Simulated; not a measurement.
# TaGe2: from a guess to a relaxed structure, part 2 of 2

The task: take a trial cell of TaGe2 to zero force and stress.

DFT PBE, scalar-relativistic, plane waves, PAW. The steps go on from the part before.

## 4. Full relaxation

The end of the coarse run is made exact in the group found at a tolerance of 0.06 Å and reduced to its primitive cell.

Input file input.yaml:

```yaml
crystal:
  lattice:
    - [1.7780958804, 1.0265841352, 5.0197094267]
    - [-1.7780958804, 1.0265841352, 5.0197094267]
    - [0.0, -2.0531682704, 5.0197094267]
  atoms:
    - { symbol: Ta, position: [0.2867184293, 0.2867184293, 0.2867184293] }
    - { symbol: Ge, position: [0.4977156308, 0.4977156308, 0.4977156308] }
    - { symbol: Ge, position: [0.7269771498, 0.7269771498, 0.7269771498] }
basis:
  ecutwfc: 420
kpoints:
  mp_grid: { grid: [18, 18, 18] }
hamiltonian:
  xc: pbe
scf:
  occupations: { method: gaussian, width: 0.1 }
output:
  forces: true
  stress: true
  eigenvalues: true
relax:
  adjacent_minimum: "off"
  f_tol: 0.01
  max_steps: 80
  cell: { stress_tol: 0.05 }
```

Started as:

```sh
$ dft run input.yaml --threads 1 --pin off --max-ram 2560MiB --backend cpu --events-out ev --progress --plain --runs-dir out
```

Log:

```text
Warning: RAYON_NUM_THREADS=1 ignored (pool sized by the plan → 1); use --threads N
basis.fft_grid_basis auto: the FFT boxes are laid along the combinations [[1, 0, -1], [0, 1, -1], [0, 0, 1]] of the cell's own vectors, 3.556, 3.556 and 5.423 Å long. The dense box has 24×24×40 points. Along the cell's own vectors, as sized, it would have 40×40×40, 2.78 times as many. Of the 6 symmetry operations that the crystal satisfies within crystal.symmetry.tolerance (time reversal apart; of a slab, those that keep its plane) the dense box along the cell's own vectors carries 6, and the one as laid loses 4 of those. basis.fft_grid_basis: typed keeps the cell's own vectors: state it where this run's energies or levels are differenced outside the engine with another run's, or held beside a run that keeps those vectors.
Engine: dft, x86_64-unknown-linux-gnu
Pseudopotentials: kind: paw
Pseudopotential: Ta, paw, valence charge 13, recommended cutoff 420 eV (normal), Ta.paw
Pseudopotential: Ge, paw, valence charge 14, recommended cutoff 420 eV (normal), Ge.paw
Functional definition: PBE
  parameter kappa = 0.804
  parameter beta = 0.06672455060314922
  exchange = pbe_x(kappa = kappa, mu = beta*pi^2/3)
  correlation = pbe_c(beta = beta)
Crystal: 3 atoms, lattice volume = 54.977 Å³
Basis set: ecut = 420 eV, 1043 PW (Γ), FFT grids on a1−a3, a2−a3, a3, exchange–correlation on 48×48×80 points (8 copies of the dense FFT grid, shifted against one another)
Bands: 25, of which v1, the nominal top of the filled ones, is band 21 counted from 1 (20 counted from 0)
Symmetry: 6 space group operations
Space group: R3m (ITA 160), of the structure as read, at distance tolerance 3.8e-5 Å
k-points: 580 of 5832 (time reversal used)
Non-local potential: Ta, projectors of the file, l = 0: 3, l = 1: 2, l = 2: 2, l = 3: 1
Non-local potential: Ge, projectors of the file, l = 0: 2, l = 1: 2, l = 2: 3, l = 3: 1
PAW form: soft (Blöchl's): semilocal exchange-correlation on the pseudo side does not see the compensation charge
PAW one-centre angular grid: Ta, 590 points (default); XC on 64 Gauss nodes
PAW one-centre angular grid: Ge, 590 points (default); XC on 64 Gauss nodes
Initial density: superposition of atomic densities (neutral atoms: chi_scale 0, normalization atom), corrected by the library's trained network
Initial wavefunctions: pseudopotential atomic-orbital guess
Functional: x = pbe(κ = 0.804, μ = 0.2195149727645171), c = pbe(β = 0.06672455060314922)
SCF iter   1: F=—  HF=-18521.294974 eV  |F-HF|=—  |Δ(HF+E_count)|=         —  Δρ=4.29e-3  dr2=8.95e-3  ethr=1.77e-3  ⟨swp⟩=5.4  Hψ=66228  notcnv=0
preconditioner: auto → Kerker (q_TF=auto, 2.598 Å⁻¹)  [metal: Δε(μ)=0.001 eV  Ē_g=18.924 eV  σ=0.100 eV  W_gap=0.01  n_scr=16 (ndim 8)  ℏωp=28.8 eV  f_vac=0.000  D(μ)=2.30/eV (n_scr^D=22)]
SCF iter   2: F=—  HF=-18521.295548 eV  |F-HF|=—  |Δ(HF+E_count)|=   5.75e-4  Δρ=2.51e-3  dr2=2.70e-3  ethr=2.18e-5  ⟨swp⟩=1.0  Hψ=19140  notcnv=0
SCF iter   3: F=—  HF=-18521.296073 eV  |F-HF|=—  |Δ(HF+E_count)|=   5.24e-4  Δρ=6.63e-4  dr2=2.74e-4  ethr=6.58e-6  ⟨swp⟩=2.6  Hψ=23473  notcnv=0
SCF iter   4: F=—  HF=-18521.296016 eV  |F-HF|=—  |Δ(HF+E_count)|=   5.65e-5  Δρ=2.35e-4  dr2=4.64e-5  ethr=6.68e-7  ⟨swp⟩=2.0  Hψ=23982  notcnv=0
SCF iter   5: F=—  HF=-18521.296012 eV  |F-HF|=—  |Δ(HF+E_count)|=   4.59e-6  Δρ=1.00e-4  dr2=6.63e-6  ethr=1.13e-7  ⟨swp⟩=2.0  Hψ=23889  notcnv=0
SCF iter   6: F=—  HF=-18521.296013 eV  |F-HF|=—  |Δ(HF+E_count)|=   1.06e-6  Δρ=1.95e-5  dr2=2.08e-7  ethr=1.62e-8  ⟨swp⟩=2.0  Hψ=17791  notcnv=0
SCF iter   7: F=-18521.296013 eV  HF=-18521.296013 eV  |F-HF|=1.43e-8  |Δ(HF+E_count)|=   7.21e-8  Δρ=4.27e-6  dr2=1.14e-8  ethr=2.44e-10  ⟨swp⟩=4.8  Hψ=52272  notcnv=0
SCF 1 converged in 7 iterations: F = -18521.296013 eV  dr2 = 1.14e-8
relax step   1: F+E_penalty+E_count = -18521.29601266 eV  Δ(F+E_penalty+E_count) = +0.000e0 eV  max|allowed force component| = 7.002e-2 eV/Å  Δτ_max = 0.0000 Å  P = +0.096 GPa  Ω = 54.977 Å³  (7 SCF iters, dr2 threshold 1.00e-7 eV, accepted)
Crystal: 3 atoms, lattice volume = 54.988 Å³
Initial density: handed on by an earlier stage of this run
Initial wavefunctions: those handed on with the density
iter 1 solved again at ethr=1.15e-6 eV; its pass at ethr=3.10e-3 eV (dr2=4.70e-4 eV) is discarded
SCF iter   1: F=—  HF=-18521.296702 eV  |F-HF|=—  |Δ(HF+E_count)|=         —  Δρ=6.65e-4  dr2=4.84e-4  ethr=1.15e-6  ⟨swp⟩=2.0  Hψ=70004  notcnv=0
preconditioner: auto → Kerker (q_TF=auto, 2.598 Å⁻¹)  [metal: Δε(μ)=0.001 eV  Ē_g=18.950 eV  σ=0.100 eV  W_gap=0.01  n_scr=16 (ndim 8)  ℏωp=28.8 eV  f_vac=0.000  D(μ)=2.29/eV (n_scr^D=22)]
SCF iter   2: F=—  HF=-18521.296631 eV  |F-HF|=—  |Δ(HF+E_count)|=   7.13e-5  Δρ=3.75e-4  dr2=1.58e-4  ethr=1.15e-6  ⟨swp⟩=1.3  Hψ=14667  notcnv=0
SCF iter   3: F=—  HF=-18521.296598 eV  |F-HF|=—  |Δ(HF+E_count)|=   3.28e-5  Δρ=9.31e-5  dr2=1.00e-5  ethr=3.86e-7  ⟨swp⟩=2.0  Hψ=17155  notcnv=0
SCF iter   4: F=—  HF=-18521.296595 eV  |F-HF|=—  |Δ(HF+E_count)|=   3.06e-6  Δρ=4.44e-5  dr2=1.59e-6  ethr=2.45e-8  ⟨swp⟩=2.0  Hψ=24073  notcnv=0
SCF iter   5: F=-18521.296594 eV  HF=-18521.296594 eV  |F-HF|=6.87e-8  |Δ(HF+E_count)|=   7.63e-7  Δρ=2.05e-5  dr2=2.65e-7  ethr=7.32e-10  ⟨swp⟩=5.4  Hψ=60758  notcnv=0
SCF 2 converged in 5 iterations: F = -18521.296594 eV  dr2 = 2.65e-7
relax step   2: F+E_penalty+E_count = -18521.29659431 eV  Δ(F+E_penalty+E_count) = -5.817e-4 eV  max|allowed force component| = 8.508e-3 eV/Å  Δτ_max = 0.0048 Å  P = -0.100 GPa  Ω = 54.988 Å³  energy of the carried Pulay correction = -2.811e-6 eV  (5 SCF iters, dr2 threshold 3.00e-7 eV, accepted)
Crystal: 3 atoms, lattice volume = 54.904 Å³
iter 1 solved again at ethr=1.09e-7 eV; its pass at ethr=3.10e-3 eV (dr2=4.46e-5 eV) is discarded
SCF iter   1: F=—  HF=-18521.296649 eV  |F-HF|=—  |Δ(HF+E_count)|=         —  Δρ=1.93e-4  dr2=4.83e-5  ethr=1.09e-7  ⟨swp⟩=2.0  Hψ=68710  notcnv=0
preconditioner: auto → Kerker (q_TF=auto, 2.599 Å⁻¹)  [metal: Δε(μ)=0.002 eV  Ē_g=18.951 eV  σ=0.100 eV  W_gap=0.01  n_scr=16 (ndim 8)  ℏωp=28.8 eV  f_vac=0.000  D(μ)=2.28/eV (n_scr^D=22)]
SCF iter   2: F=—  HF=-18521.296648 eV  |F-HF|=—  |Δ(HF+E_count)|=   4.31e-7  Δρ=1.08e-4  dr2=1.33e-5  ethr=1.09e-7  ⟨swp⟩=1.3  Hψ=14686  notcnv=0
SCF iter   3: F=—  HF=-18521.296645 eV  |F-HF|=—  |Δ(HF+E_count)|=   3.48e-6  Δρ=3.53e-5  dr2=1.35e-6  ethr=3.24e-8  ⟨swp⟩=2.6  Hψ=23480  notcnv=0
SCF iter   4: F=—  HF=-18521.296645 eV  |F-HF|=—  |Δ(HF+E_count)|=   4.43e-7  Δρ=1.21e-5  dr2=1.49e-7  ethr=3.30e-9  ⟨swp⟩=2.0  Hψ=23967  notcnv=0
SCF iter   5: F=-18521.296644 eV  HF=-18521.296644 eV  |F-HF|=1.16e-8  |Δ(HF+E_count)|=   4.00e-8  Δρ=5.23e-6  dr2=2.62e-8  ethr=9.88e-11  ⟨swp⟩=4.1  Hψ=44592  notcnv=0
SCF 3 converged in 5 iterations: F = -18521.296644 eV  dr2 = 2.62e-8
relax step   3: F+E_penalty+E_count = -18521.29664448 eV  Δ(F+E_penalty+E_count) = -5.017e-5 eV  max|allowed force component| = 1.310e-3 eV/Å  Δτ_max = 0.0002 Å  P = +0.070 GPa  Ω = 54.904 Å³  energy of the carried Pulay correction = +1.895e-5 eV  (5 SCF iters, dr2 threshold 4.05e-8 eV, accepted)
Crystal: 3 atoms, lattice volume = 54.936 Å³
iter 1 solved again at ethr=1.51e-8 eV; its pass at ethr=3.10e-3 eV (dr2=6.18e-6 eV) is discarded
SCF iter   1: F=—  HF=-18521.296640 eV  |F-HF|=—  |Δ(HF+E_count)|=         —  Δρ=5.66e-5  dr2=6.19e-6  ethr=1.51e-8  ⟨swp⟩=2.0  Hψ=68692  notcnv=0
preconditioner: auto → Kerker (q_TF=auto, 2.598 Å⁻¹)  [metal: Δε(μ)=0.002 eV  Ē_g=18.952 eV  σ=0.100 eV  W_gap=0.01  n_scr=16 (ndim 8)  ℏωp=28.8 eV  f_vac=0.000  D(μ)=2.28/eV (n_scr^D=22)]
SCF iter   2: F=—  HF=-18521.296644 eV  |F-HF|=—  |Δ(HF+E_count)|=   4.22e-6  Δρ=2.59e-5  dr2=1.34e-6  ethr=1.51e-8  ⟨swp⟩=1.6  Hψ=14949  notcnv=0
SCF iter   3: F=—  HF=-18521.296644 eV  |F-HF|=—  |Δ(HF+E_count)|=   2.50e-7  Δρ=8.98e-6  dr2=1.17e-7  ethr=3.27e-9  ⟨swp⟩=2.0  Hψ=16500  notcnv=0
SCF iter   4: F=—  HF=-18521.296644 eV  |F-HF|=—  |Δ(HF+E_count)|=   2.64e-8  Δρ=3.80e-6  dr2=1.50e-8  ethr=2.86e-10  ⟨swp⟩=2.0  Hψ=24061  notcnv=0
SCF iter   5: F=-18521.296644 eV  HF=-18521.296644 eV  |F-HF|=4.00e-10  |Δ(HF+E_count)|=   5.67e-9  Δρ=1.49e-6  dr2=1.57e-9  ethr=3.03e-11  ⟨swp⟩=4.0  Hψ=44472  notcnv=0
SCF 4 converged in 5 iterations: F = -18521.296644 eV  dr2 = 1.57e-9
relax step   4: F+E_penalty+E_count = -18521.29664359 eV  Δ(F+E_penalty+E_count) = +8.929e-7 eV  max|allowed force component| = 1.098e-3 eV/Å  Δτ_max = 0.0002 Å  P = +0.003 GPa  Ω = 54.936 Å³  energy of the carried Pulay correction = +1.057e-5 eV  (5 SCF iters, dr2 threshold 1.24e-8 eV, accepted)
Initial wavefunctions: pseudopotential atomic-orbital guess (no wavefunctions were taken with the density)
iter 1 solved again at ethr=2.24e-8 eV; its pass at ethr=3.10e-3 eV (dr2=9.17e-6 eV) is discarded
SCF iter   1: F=—  HF=-18521.296528 eV  |F-HF|=—  |Δ(HF+E_count)|=         —  Δρ=2.05e-4  dr2=4.80e-7  ethr=2.24e-8  ⟨swp⟩=3.9  Hψ=101911  notcnv=0
preconditioner: auto → Kerker (q_TF=auto, 2.598 Å⁻¹)  [metal: Δε(μ)=0.002 eV  Ē_g=18.951 eV  σ=0.100 eV  W_gap=0.01  n_scr=16 (ndim 8)  ℏωp=28.8 eV  f_vac=0.000  D(μ)=2.29/eV (n_scr^D=22)]
SCF iter   2: F=—  HF=-18521.296606 eV  |F-HF|=—  |Δ(HF+E_count)|=   7.76e-5  Δρ=1.04e-4  dr2=1.24e-7  ethr=1.17e-9  ⟨swp⟩=1.0  Hψ=14500  notcnv=0
SCF iter   3: F=—  HF=-18521.296631 eV  |F-HF|=—  |Δ(HF+E_count)|=   2.53e-5  Δρ=5.70e-7  dr2=2.41e-10  ethr=3.03e-10  ⟨swp⟩=1.0  Hψ=14500  notcnv=0
SCF iter   4: F=—  HF=-18521.296631 eV  |F-HF|=—  |Δ(HF+E_count)|=  5.09e-11  Δρ=3.01e-7  dr2=9.28e-11  ethr=1.00e-12  ⟨swp⟩=6.6  Hψ=72183  notcnv=0
SCF iter   5: F=—  HF=-18521.296631 eV  |F-HF|=—  |Δ(HF+E_count)|=  7.28e-12  Δρ=1.76e-7  dr2=4.53e-11  ethr=1.00e-12  ⟨swp⟩=2.0  Hψ=23803  notcnv=0
SCF iter   6: F=-18521.296631 eV  HF=-18521.296631 eV  |F-HF|=7.28e-12  |Δ(HF+E_count)|=  1.09e-11  Δρ=7.48e-8  dr2=8.59e-12  ethr=1.00e-12  ⟨swp⟩=5.0  Hψ=55712  notcnv=0
SCF 5 converged in 6 iterations: F = -18521.296631 eV  dr2 = 8.59e-12
relax step   5: F+E_penalty+E_count = -18521.29663129 eV  Δ(F+E_penalty+E_count) = +1.230e-5 eV  max|allowed force component| = 1.071e-3 eV/Å  Δτ_max = 0.0000 Å  P = +0.002 GPa  Ω = 54.936 Å³  stress off target by 3.05e-3 GPa  SCF on the basis re-selected at this cell (its energy is not comparable with the rows above)  (6 SCF iters)
basis re-selected at this cell: Δ(F+E_penalty+E_count) = +1.230e-5 eV, ΔP = -0.000 GPa vs the last step (what re-selecting the basis moved, of the pressure what is left beyond the Pulay correction that the steps carried, after the strain that the cell walked since its last selection, with what the two solves' SCF thresholds leave and, on support functions, any second-order correction that the steps lacked; it is no measure of the basis error at this ecutwfc). This SCF's stress stands 3.05e-3 GPa from its target on what of the cell is left free (relax.cell.stress_tol is 5.00e-2 GPa) and its largest allowed force component is 1.07e-3 eV/Å (relax.f_tol is 1.00e-2 eV/Å): within both
SCF converged after 6 iterations
Free energy (F): -18521.296631 eV
Harris-Foulkes:  -18521.296631 eV  (|F-HF|=7.28e-12)
Internal energy: -18521.285206 eV  (E = F + TS)
E sigma→0 (E₀):  -18521.290919 eV
Entropy (-TS):   -0.011425 eV (-3.808 meV/atom)
Fermi energy:    13.807047 eV
--- Per-component energies (eV) ---
  E_band       = -325.497978
  E_kinetic    = 589.041864
  E_local      = -4964.724969  (includes V_loc(G=0)·N_el)
  E_nonlocal   = 851.165564
  E_hartree    = 2135.108625
  E_xc         = -369.901896
  E_vxc        = -333.783429  (∫ρ·V_xc dr)
  E_paw        = -12435.558306  (= ΣΔE_a)
  E_vpaw       = -737.414955  (= ΣTr[D̂ρ^β])
  E_aug_tail   = 0.000681  (compensation charges beyond the density's cutoff)
  E_ewald      = -4326.416769
  E_smearing   = -0.011425  (= −TS)
  E_closure    = 0.000000  (closes the sum)
  Σ components = -18521.296631   (vs F -18521.296631, Δ=0.00e0)
--- Forces (eV/Å), atoms counted from 1 ---
  atom   1  Ta    -0.00000000     0.00000000    -0.00014055
  atom   2  Ge    -0.00000000     0.00000000     0.00107172
  atom   3  Ge     0.00000000    -0.00000000    -0.00093020
  max |Σ_I F_I| component: 9.62e-7 eV/Å
--- Stress (GPa, compression-positive) ---
        0.001970       0.000000       0.000000
        0.000000       0.001970       0.000000
        0.000000       0.000000       0.003051
  P = ⅓ Tr σ = 0.0023 GPa (0.023 kbar)
--- Band table (eV; the first three rows and the last of 580) ---
  k-point 0: bands = ["-54.3329", "-20.9044", "-20.7630", "-20.7630", "-10.7891", "-10.7891", "-10.7273", "-10.7107", "-10.7107", "-10.5703", "-10.5631", "-10.5631", "-10.5149", "-10.5149", "1.0708", "7.4818", "8.3803", "13.0319", "13.0319", "13.5908", "13.5908", "15.2392", "17.0242", "17.0242", "18.7204"]
  k-point 1: bands = ["-54.3328", "-20.9038", "-20.7674", "-20.7641", "-10.7888", "-10.7880", "-10.7266", "-10.7107", "-10.7096", "-10.5702", "-10.5634", "-10.5633", "-10.5165", "-10.5147", "1.1221", "7.4467", "8.4729", "12.8925", "13.0671", "13.5088", "13.5091", "15.1876", "16.7019", "17.0799", "19.0533"]
  k-point 2: bands = ["-54.3323", "-20.9021", "-20.7799", "-20.7672", "-10.7881", "-10.7846", "-10.7249", "-10.7106", "-10.7064", "-10.5701", "-10.5644", "-10.5637", "-10.5212", "-10.5144", "1.2751", "7.3724", "8.7116", "12.4780", "13.0673", "13.2627", "13.4063", "15.0781", "16.2664", "17.2080", "18.8394"]
  k-point 579: bands = ["-54.3329", "-20.9065", "-20.7630", "-20.7630", "-10.7910", "-10.7910", "-10.7380", "-10.7085", "-10.7085", "-10.5664", "-10.5664", "-10.5593", "-10.5120", "-10.5120", "1.8589", "4.3859", "12.2849", "12.6066", "12.6066", "14.3448", "14.3448", "14.5741", "16.9309", "16.9309", "17.2266"]
--- Relaxed structure (4 steps of the walk, 4 accepted, 1 SCFs on fresh bases) ---
  F+E_penalty+E_count = -18521.29663129 eV   max|allowed force component| = 1.071e-3 eV/Å   (the final SCF, on the basis selected at the relaxed cell)
  cell:  # Å, volume = 54.9359 Å³
    - [1.7729939013169131, 1.0236385061968845, 5.044885112059159]
    - [-1.7729939013169131, 1.0236385061968845, 5.044885112059159]
    - [-3.675336394242331e-33, -2.047277012393769, 5.044885112059159]
  atoms:
    - { symbol: Ta, position: [0.2864782063323427, 0.2864782063323427, 0.2864782063323427] }
    - { symbol: Ge, position: [0.4976548753968643, 0.4976548753968643, 0.4976548753968643] }
    - { symbol: Ge, position: [0.7272781281707933, 0.7272781281707933, 0.7272781281707933] }
```

Wall time 5.3 min (1 thread of Intel Xeon Platinum 8259CL at 2.50GHz (Skylake/Cascade Lake), shared host); peak memory 1 GiB.

Step by step:

| step | energy from step 1 (eV/cell) | largest force component (eV/Å) | pressure (GPa) | volume (Å³) |
| --- | --- | --- | --- | --- |
| 1 | 0.0000 | 0.0700 | 0.10 | 54.98 |
| 2 | -0.0006 | 0.0085 | -0.10 | 54.99 |
| 3 | -0.0006 | 0.0013 | 0.07 | 54.90 |
| 4 | -0.0006 | 0.0011 | 0.00 | 54.94 |
| 5 | -0.0006 | 0.0011 | 0.00 | 54.94 |

Step 1 is the start. Step 5 repeats the geometry before it on a plane-wave basis chosen anew for that cell, so its energy need not be comparable with the rows above.

Lengths and angles in the start's conventional setting:

|  | before | after | change |
| --- | --- | --- | --- |
| a (Å) | 3.556 | 3.546 | -0.3 % |
| b (Å) | 3.556 | 3.546 | -0.3 % |
| c (Å) | 15.059 | 15.135 | +0.5 % |
| volume (Å³/atom) | 18.33 | 18.31 | -0.1 % |
| shortest distance (Å) | 2.583 | 2.580 | -0.1 % |
| space group (0.01 Å) | R3m | R3m | same |

Forces and stress were held to the start's 6 operations: a distortion of lower symmetry was not tested.

## 5. Variant: chi_scale 0.0

Input file input.yaml:

```yaml
crystal:
  lattice:
    - [1.7729939013, 1.0236385062, 5.0448851121]
    - [-1.7729939013, 1.0236385062, 5.0448851121]
    - [0.0, -2.0472770124, 5.0448851121]
  atoms:
    - { symbol: Ta, position: [0.2864782063, 0.2864782063, 0.2864782063] }
    - { symbol: Ge, position: [0.4976548754, 0.4976548754, 0.4976548754] }
    - { symbol: Ge, position: [0.7272781282, 0.7272781282, 0.7272781282] }
basis:
  ecutwfc: 420
kpoints:
  mp_grid: { grid: [18, 18, 18] }
hamiltonian:
  xc: pbe
scf:
  occupations: { method: gaussian, width: 0.1 }
  initial_density: { chi_scale: 0.0 }
output:
  forces: true
  eigenvalues: true
  stress: true
```

Started as:

```sh
$ dft run input.yaml --threads 1 --pin off --max-ram 2560MiB --backend cpu --events-out ev --progress --plain --runs-dir out
```

Log, shortened:

```text
Warning: RAYON_NUM_THREADS=1 ignored (pool sized by the plan → 1); use --threads N
[...]
Pseudopotentials: kind: paw
Pseudopotential: Ta, paw, valence charge 13, recommended cutoff 420 eV (normal), Ta.paw
Pseudopotential: Ge, paw, valence charge 14, recommended cutoff 420 eV (normal), Ge.paw
Functional definition: PBE
[...]
Crystal: 3 atoms, lattice volume = 54.936 Å³
Basis set: ecut = 420 eV, 1043 PW (Γ), FFT grids on a1−a3, a2−a3, a3, exchange–correlation on 48×48×80 points (8 copies of the dense FFT grid, shifted against one another)
Bands: 25, of which v1, the nominal top of the filled ones, is band 21 counted from 1 (20 counted from 0)
Symmetry: 6 space group operations
Space group: R3m (ITA 160), of the structure as read, at distance tolerance 3.8e-5 Å
k-points: 580 of 5832 (time reversal used)
[...]
SCF iter   1: F=—  HF=-18521.415585 eV  |F-HF|=—  |Δ(HF+E_count)|=         —  Δρ=3.28e-2  dr2=6.00e-1  ethr=3.10e-3  ⟨swp⟩=5.4  Hψ=58543  notcnv=0
[...]
SCF iter   9: F=-18521.296631 eV  HF=-18521.296631 eV  |F-HF|=2.51e-8  |Δ(HF+E_count)|=   2.55e-7  Δρ=8.41e-6  dr2=4.99e-8  ethr=2.44e-10  ⟨swp⟩=4.9  Hψ=53081  notcnv=0
[...]
SCF converged after 9 iterations
Free energy (F): -18521.296631 eV
[...]
E sigma→0 (E₀):  -18521.290919 eV
Entropy (-TS):   -0.011425 eV (-3.808 meV/atom)
Fermi energy:    13.807036 eV
[...]
--- Forces (eV/Å), atoms counted from 1 ---
  atom   1  Ta    -0.00000000     0.00000000    -0.00014432
  atom   2  Ge     0.00000000    -0.00000000     0.00103663
  atom   3  Ge     0.00000000     0.00000000    -0.00086726
[...]
--- Stress (GPa, compression-positive) ---
        0.002017      -0.000000       0.000000
       -0.000000       0.002017      -0.000000
        0.000000      -0.000000       0.003445
  P = ⅓ Tr σ = 0.0025 GPa (0.025 kbar)
--- Band table (eV; the first three rows and the last of 580) ---
[... band rows left out ...]
[...]
```

It took 68 s on 1 thread of Intel Xeon Platinum 8259CL at 2.50GHz (Skylake/Cascade Lake), shared host; peak memory 0.96 GiB.

```
    run     ending  energy change  pressure (GPa)  gap (eV)  force (eV/Å)  cycles     time
 step 4  converged              0             0.0      0.00          0.00       -  5.3 min
variant  converged   0.0 meV/atom             0.0      0.00          0.00       9     68 s
```

With the changed start the energy agrees within 0.5 meV/atom.

## 6. What came out

What follows sums up all 2 parts. Changes of volume or cell count from the first structure of part 1.

| quantity | value |
| --- | --- |
| symmetry at the end (tolerance 0.05 Å) | space group R3m (No. 160) |
| conventional cell | a = 3.546 Å, b = 3.546 Å, c = 15.135 Å, α = 90.00°, β = 90.00°, γ = 120.00° |
| volume | 18.31 Å³/atom |
| energy over the elements | +0.31 eV/atom |
| gap on the mesh | none (metal) |

**Reading.** The space group R3m (No. 160) is kept, and the volume per atom shrinks by 13.3 % from the first guess. With a positive formation energy it can't be a ground state. No finished test with a distortion of lower symmetry is shown, so the end may be a saddle point. Spin-orbit coupling is left out for Ta.
